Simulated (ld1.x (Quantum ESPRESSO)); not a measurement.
# Pseudopotential generation for fluorine: ultrasoft, PBE

Task: generate the file, and judge it by its errors in other configurations, its logarithmic derivatives, its ghosts and its cutoff.

Method: ld1.x (Quantum ESPRESSO) 7.5, PBE, scalar-relativistic.

### 1 Starting point

The settings as typed:

| Item | Value |
| --- | --- |
| element | fluorine (F, Z = 9) |
| type | ultrasoft |
| frozen core | [He] |
| valence charge | 7 |
| reference configuration | 2s2 2p4 (charge +1) |
| partial waves | 2s (bound): rcut 0.50, rcutus 0.55 bohr; 2s channel at -1.75 Ry: rcut 0.50, rcutus 0.55 bohr; 2p (bound): rcut 1.05, rcutus 1.20 bohr; 2p channel at -1.65 Ry: rcut 1.05, rcutus 1.20 bohr |
| local potential | all-electron potential smoothed inside 0.45 bohr (lloc = -1) |
| core correction | not asked for |
| augmentation charge | PSQ, inside the norm-conserving radii |

### 2 The generation run

F.in

```
 &input
   title='F', zed=9., rel=1, dft='PBE', iswitch=3,
   config='[He] 2s2 2p4',
   nld=2, rlderiv=1.30, eminld=-5.0, emaxld=5.0, deld=0.02
 /
 &inputp
   pseudotype=3, tm=.true., lloc=-1, rcloc=0.45,
   nlcc=.false.,
   which_augfun='PSQ', rmatch_augfun_nc=.true.,
   file_pseudopw='F.UPF', file_wfcaegen='ae.wfc', file_wfcncgen='nc.wfc', file_beta='beta', file_chi='chi', file_wfcusgen='us.wfc'
 /
4
2S  1  0   2.00   0.00  0.50  0.55  0.0
2S  1  0   0.00  -1.75  0.50  0.55  0.0
2P  2  1   4.00   0.00  1.05  1.20  0.0
2P  2  1   0.00  -1.65  1.05  1.20  0.0
 &test
   configts(1)='2s2 2p4'
 /
```

On the command line:

```sh
$ ld1.x < F.in > F.out
```

The output, F.out (without the banner and most projector matrices):

```text
     Program LD1 v.7.5
     --------------------------- All-electron run ----------------------------

     F
     scalar relativistic calculation

     atomic number is  9.00
     dft =PBE   lsd =0 sic =0 latt =0  beta=0.20 tr2=1.0E-14
     Exchange-correlation= PBE
                           (   1   4   3   4   0   0   0)
     mesh =1105 r(mesh) =  99.76081 a.u. xmin = -7.00 dx = 0.01250
     1 Ry =  13.60569312 eV, c = 137.03599908

     n l     nl                  e(Ry)          e(Ha)          e(eV)
     1 0     1S 1( 2.00)       -50.2821       -25.1410      -684.1226
     2 0     2S 1( 2.00)        -3.4829        -1.7415       -47.3875
     2 1     2P 1( 4.00)        -2.0807        -1.0403       -28.3087

     final scf error:  2.6E-15 reached in  24 iterations

     Etot =    -198.064175 Ry,     -99.032088 Ha,   -2694.800386 eV

     Ekin =     197.957838 Ry,      98.978919 Ha,    2693.353590 eV
     Encl =    -464.349038 Ry,    -232.174519 Ha,   -6317.790507 eV
     Eh   =      87.742187 Ry,      43.871093 Ha,    1193.793269 eV
     Exc  =     -19.415162 Ry,      -9.707581 Ha,    -264.156738 eV

     normalization and overlap integrals

     s(1S/1S) =  1.000000  <r> =   0.1763  <r2> =    0.0420  r(max) =   0.1139
     s(2S/2S) =  1.000000  <r> =   0.9615  <r2> =    1.1139  r(max) =   0.7522
     s(2P/2P) =  1.000000  <r> =   0.9832  <r2> =    1.2443  r(max) =   0.6806

     ------------------------ End of All-electron run ------------------------

     --------------------- Generating US pseudopotential ---------------------

      Generating local potential from pseudized AE potential:
      Matching radius rcloc =   0.4500

      Local pseudo, rcloc= 0.451 Estimated cut-off energy=   114.24 Ry
      Wfc-us  2S rcutus= 0.550  Estimated cut-off energy=   135.34 Ry
      Wfc-us  2S rcutus= 0.550  Estimated cut-off energy=   137.46 Ry
      Wfc-us  2P rcutus= 1.195  Estimated cut-off energy=    55.24 Ry
      Wfc-us  2P rcutus= 1.195  Estimated cut-off energy=    57.36 Ry

     Q pseudized with Bessel functions
     Expected ecutrho=     708.2661 due to l1=  0   l2=  1

     ------------------- End of pseudopotential generation -------------------

     [... the all-electron block is printed once more ...]


     Computing logarithmic derivative in   1.29569
     Computing logarithmic derivative in   1.29569
     Computing the partial wave expansion
     R is outside the sphere for l=    0 j= 0.00
     R is outside the sphere for l=    0 j= 0.00
     R is outside the sphere for l=    1 j= 0.00
     R is outside the sphere for l=    1 j= 0.00

     ---------------------- Testing the pseudopotential ----------------------

     F
     scalar relativistic calculation

     atomic number is  9.00   valence charge is  7.00
     dft =PBE   lsd =0 sic =0 latt =0  beta=0.20 tr2=1.0E-14
     mesh =1105 r(mesh) =  99.76081 xmin = -7.00 dx = 0.01250

     n l     nl             e AE (Ry)        e PS (Ry)    De AE-PS (Ry)
     1 0     2S   1( 2.00)       -3.48292       -3.48298        0.00006
     2 1     2P   1( 4.00)       -2.08065       -2.08066        0.00001

     eps = 9.2E-18  iter =  9

     Etot =    -198.064175 Ry,     -99.032088 Ha,   -2694.800386 eV
     Etotps =   -49.534820 Ry,     -24.767410 Ha,    -673.955559 eV

     Ekin =      21.940232 Ry,      10.970116 Ha,     298.512065 eV
     Encl =    -136.068243 Ry,     -68.034122 Ha,   -1851.302763 eV
     Ehrt =      36.840786 Ry,      18.420393 Ha,     501.244430 eV
     Ecxc =      -8.953247 Ry,      -4.476623 Ha,    -121.815128 eV
     Epseu=      36.705652 Ry,      18.352826 Ha,     499.405837 eV

     ---------------------- End of pseudopotential test ----------------------
```

Run time: 0.55 s. Hardware: 1 thread of Neoverse-V1, shared host. (Generation and the later configuration tests together.)

All-electron and pseudo partial waves u(r) = r·R(r), from the program's wave files:

| r (bohr) | 2s AE | 2s PS | 2p AE | 2p PS |
| --- | --- | --- | --- | --- |
| 0.060 | -0.4305 | 0.0353 | 0.0642 | 0.0140 |
| 0.120 | -0.4389 | 0.0842 | 0.1998 | 0.0551 |
| 0.180 | -0.2593 | 0.1569 | 0.3545 | 0.1204 |
| 0.240 | -0.0131 | 0.2577 | 0.5025 | 0.2054 |
| 0.300 | 0.2377 | 0.3838 | 0.6318 | 0.3044 |
| 0.360 | 0.4634 | 0.5261 | 0.7383 | 0.4111 |
| 0.420 | 0.6519 | 0.6707 | 0.8220 | 0.5186 |
| 0.480 | 0.8003 | 0.8029 | 0.8840 | 0.6207 |
| 0.540 | 0.9099 | 0.9099 | 0.9262 | 0.7119 |
| 0.600 | 0.9849 | 0.9849 | 0.9512 | 0.7879 |
| 0.660 | 1.0300 | 1.0300 | 0.9617 | 0.8459 |
| 0.720 | 1.0505 | 1.0505 | 0.9602 | 0.8848 |
| 0.780 | 1.0513 | 1.0513 | 0.9491 | 0.9050 |
| 0.840 | 1.0365 | 1.0365 | 0.9305 | 0.9082 |
| 0.900 | 1.0099 | 1.0099 | 0.9062 | 0.8970 |
| 0.960 | 0.9746 | 0.9746 | 0.8774 | 0.8751 |
| 1.020 | 0.9331 | 0.9331 | 0.8456 | 0.8457 |
| 1.080 | 0.8876 | 0.8876 | 0.8117 | 0.8120 |
| 1.140 | 0.8396 | 0.8396 | 0.7764 | 0.7765 |
| 1.200 | 0.7904 | 0.7904 | 0.7405 | 0.7405 |
| 1.260 | 0.7410 | 0.7410 | 0.7044 | 0.7044 |
| 1.320 | 0.6923 | 0.6923 | 0.6686 | 0.6686 |
| 1.380 | 0.6449 | 0.6449 | 0.6333 | 0.6333 |
| 1.440 | 0.5990 | 0.5990 | 0.5988 | 0.5988 |
| 1.500 | 0.5551 | 0.5551 | 0.5653 | 0.5653 |
| 1.560 | 0.5133 | 0.5133 | 0.5330 | 0.5330 |

### 3 Configuration tests

F.test.in

```
 &input
   title='F', zed=9., rel=1, dft='PBE', iswitch=2,
   config='[He] 2s2 2p4'
 /
 &test
   file_pseudo='F.UPF', nconf=8,
   configts(1)='2s2 2p4',
   configts(2)='2s2 2p5',
   configts(3)='2s2 2p3',
   configts(4)='2s2 2p2',
   configts(5)='2s1 2p5',
   configts(6)='2s1 2p6',
   configts(7)='2s2 2p1',
   configts(8)='2s2 2p4.5'
 /
```

On the command line:

```sh
$ ld1.x < F.test.in > F.test.out
```

F.test.out, the pseudopotential blocks:

```text
     ---------------------- Testing the pseudopotential ----------------------

     F
     scalar relativistic calculation

     atomic number is  9.00   valence charge is  7.00
     dft =PBE   lsd =0 sic =0 latt =0  beta=0.20 tr2=1.0E-14
     mesh =1105 r(mesh) =  99.76081 xmin = -7.00 dx = 0.01250

     n l     nl             e AE (Ry)        e PS (Ry)    De AE-PS (Ry)
     1 0     2S   1( 2.00)       -3.48292       -3.48298        0.00006
     2 1     2P   1( 4.00)       -2.08065       -2.08066        0.00001

     eps = 9.2E-18  iter =  9

     Etot =    -198.064175 Ry,     -99.032088 Ha,   -2694.800384 eV
     Etotps =   -49.534820 Ry,     -24.767410 Ha,    -673.955559 eV

     Ekin =      21.940232 Ry,      10.970116 Ha,     298.512065 eV
     Encl =    -136.068243 Ry,     -68.034122 Ha,   -1851.302763 eV
     Ehrt =      36.840786 Ry,      18.420393 Ha,     501.244430 eV
     Ecxc =      -8.953247 Ry,      -4.476623 Ha,    -121.815128 eV
     Epseu=      36.705652 Ry,      18.352826 Ha,     499.405837 eV

     ---------------------- End of pseudopotential test ----------------------
```

7 tests gave no usable energy difference (2s2 2p5; 2s2 2p3; 2s2 2p2; 2s1 2p5; others); the test run stopped with "negative rho".

### 4 Does it scatter like the atom?

Taken from the files of the generation run. The phase is arctan(r·u′/u) with u = r·R, unwrapped, with energies in Ry. A pole is an energy at which the radial function vanishes at the test radius. The pseudo phase is shifted by a multiple of π to meet the all-electron one at the reference energy. Levels narrower than the energy grid can be missing from the poles. The last column is the largest difference on the grid between −1 and +1 Ry.

| channel | radius (bohr) | reference (Ry) | poles AE | poles PS | window around the reference with phases within 0.05 rad (Ry) | largest difference near zero (rad) |
| --- | --- | --- | --- | --- | --- | --- |
| s | 1.30 | -3.48 | -1.01 | -1.01 | the whole range | 0.000 |
| p | 1.30 | -2.08 | -0.04 | -0.05 | the whole range | 0.000 |

Phases (rad) along the scan:

| E (Ry) | p AE | p PS | s AE | s PS |
| --- | --- | --- | --- | --- |
| -5.00 | 1.056 | 1.055 | 0.503 | 0.502 |
| -4.48 | 0.974 | 0.974 | 0.028 | 0.028 |
| -3.96 | 0.845 | 0.845 | -0.571 | -0.571 |
| -3.44 | 0.616 | 0.616 | -0.999 | -0.999 |
| -2.92 | 0.176 | 0.176 | -1.239 | -1.239 |
| -2.40 | -0.492 | -0.492 | -1.380 | -1.380 |
| -1.88 | -1.009 | -1.009 | -1.471 | -1.471 |
| -1.36 | -1.283 | -1.283 | -1.536 | -1.536 |
| -0.84 | -1.435 | -1.435 | -1.585 | -1.585 |
| -0.32 | -1.532 | -1.532 | -1.625 | -1.625 |
| 0.20 | -1.601 | -1.601 | -1.659 | -1.659 |
| 0.72 | -1.654 | -1.654 | -1.690 | -1.690 |
| 1.24 | -1.699 | -1.699 | -1.718 | -1.718 |
| 1.76 | -1.739 | -1.740 | -1.744 | -1.744 |
| 2.28 | -1.778 | -1.779 | -1.771 | -1.771 |
| 2.80 | -1.816 | -1.818 | -1.799 | -1.799 |
| 3.32 | -1.857 | -1.860 | -1.828 | -1.828 |
| 3.84 | -1.902 | -1.906 | -1.860 | -1.859 |
| 4.36 | -1.953 | -1.960 | -1.895 | -1.895 |
| 4.88 | -2.015 | -2.025 | -1.936 | -1.935 |

### 5 Cutoff and ghost test in a Bessel basis

This step uses the generator's waves and projectors in a separate script. Basis: spherical Bessel functions vanishing at 20 bohr, q² up to the cutoff; potential fixed at the reference.

All-electron valence levels (Ry): 2s -3.4829, 2p -2.0806. The lowest levels of each channel (Ry) by cutoff; the last column sums, over occupied levels, occupation times the distance from the level at 400 Ry. A positive value at high cutoff is not a bound level.

| cutoff (Ry) | s #1 | s #2 | p #1 | d #1 | f #1 | Σ f·Δε (mRy) |
| --- | --- | --- | --- | --- | --- | --- |
| 8 | -3.2683 | -0.4561 | -0.8613 | -0.1254 | -0.0413 | 5306.7 |
| 15 | -3.4350 | -0.4776 | -1.3299 | -0.1257 | -0.0413 | 3098.9 |
| 25 | -3.4450 | -0.4797 | -1.8327 | -0.1258 | -0.0413 | 1068.0 |
| 35 | -3.4553 | -0.4801 | -2.0365 | -0.1258 | -0.0413 | 231.9 |
| 50 | -3.4775 | -0.4813 | -2.0788 | -0.1258 | -0.0413 | 18.7 |
| 70 | -3.4893 | -0.4817 | -2.0802 | -0.1258 | -0.0413 | 14.5 |
| 100 | -3.4913 | -0.4822 | -2.0806 | -0.1258 | -0.0413 | 16.8 |
| 120 | -3.5082 | -2.7775 | -2.0806 | -0.1258 | -0.0413 | 50.6 |
| 140 | -7.5484 | -3.4819 | -2.0806 | -0.1258 | -0.0413 | 2.3 |
| 180 | -11.8051 | -3.4825 | -2.0807 | -0.1258 | -0.0413 | 1.2 |
| 200 | -12.7601 | -3.4825 | -2.0807 | -0.1258 | -0.0413 | 1.0 |
| 260 | -13.5240 | -3.4829 | -2.0807 | -0.1258 | -0.0413 | 0.3 |
| 400 | -13.5867 | -3.4830 | -2.0807 | -0.1258 | -0.0413 | 0.0 |

The sum stays within 10 mRy from 140 Ry and within 1 mRy from 200 Ry. The sum leaves out empty levels, which can need more. Ghost test: ghost state, bound below the all-electron valence or empty levels of the same l: s at -184.9 eV.

### 6 What came out

| quantity | value |
| --- | --- |
| cutoffs for 10 and 1 mRy, occupied levels | 140 Ry and 200 Ry |
| bound ghosts | s at -184.86 eV |
| configuration tests | no usable energy difference |
| largest phase difference near zero energy, channels read | 0.000 rad |
| lowest eigenvalue of the overlap (Bessel basis) | 0.682 (s) |
| density cutoff estimated by the generator | 708 Ry |

A bound ghost (s) makes it unfit for use: electrons can fall into a state that the atom doesn't have. The test run broke off, so later configurations gave nothing; no test gave an energy difference. The potential is very hard: the looser tolerance needs 140 Ry. The slowest occupied level is 2s: taken alone it needs 160 Ry to come within 1 mRy, against 55 Ry for 2p. Near zero energy the phases of the channels with partial waves agree within 0.001 rad. All of this concerns the isolated atom, not yet a solid.
